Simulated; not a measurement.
**MgTe: single points about a listed cell**

Computed with an electronic-structure code (DFT PBE, scalar-relativistic, plane waves, PAW, unless a step's input says otherwise).

## Step 1: Starting point

The structure is cubic, space group F-43m (No. 216). Conventional cell: a = 6.464 Å, b = 6.464 Å, c = 6.464 Å, α = 90.00°, β = 90.00°, γ = 90.00°. Mg (site symmetry -43m) has 4 Te at 2.80 Å as nearest neighbours. Te (site symmetry -43m) is surrounded by 4 Mg at 2.80 Å.

As a file:

```
Mg Te
1.0
     0.00000    3.23200    3.23200
     3.23200    0.00000    3.23200
     3.23200    3.23200    0.00000
Mg Te
1 1
Direct
  0.00000 0.00000 0.00000
  0.75000 0.75000 0.75000
```

The structure comes from the Materials Project (structure only).

## Step 2: A distortion that keeps the symmetry

Against the listed cell: strain xx, yy, zz, yz, xz, xy = +2.5, +2.5, +2.5, +0.0, +0.0, +0.0 %.

The input, input.yaml:

```yaml
crystal:
  lattice:
    - [0.0, 3.3111827951, 3.3111827951]
    - [3.3111827951, 0.0, 3.3111827951]
    - [3.3111827951, 3.3111827951, 0.0]
  atoms:
    - { symbol: Mg, position: [0.0, 0.0, 0.0] }
    - { symbol: Te, position: [0.75, 0.75, 0.75] }
basis:
  ecutwfc: 420
kpoints:
  mp_grid: { grid: [8, 8, 8] }
hamiltonian:
  xc: pbe
scf:
  occupations: { method: gaussian, width: 0.02 }
output:
  forces: true
  stress: true
  eigenvalues: true
```

Run with:

```sh
dft run input.yaml --threads 1 --pin off --max-ram 1331MiB --backend cpu --events-out ev --progress --plain --runs-dir out
```

What time and memory should one allow on 1 thread of an x86-64 CPU, shared host?

About 5.3 s, with a peak of 0.36 GiB.
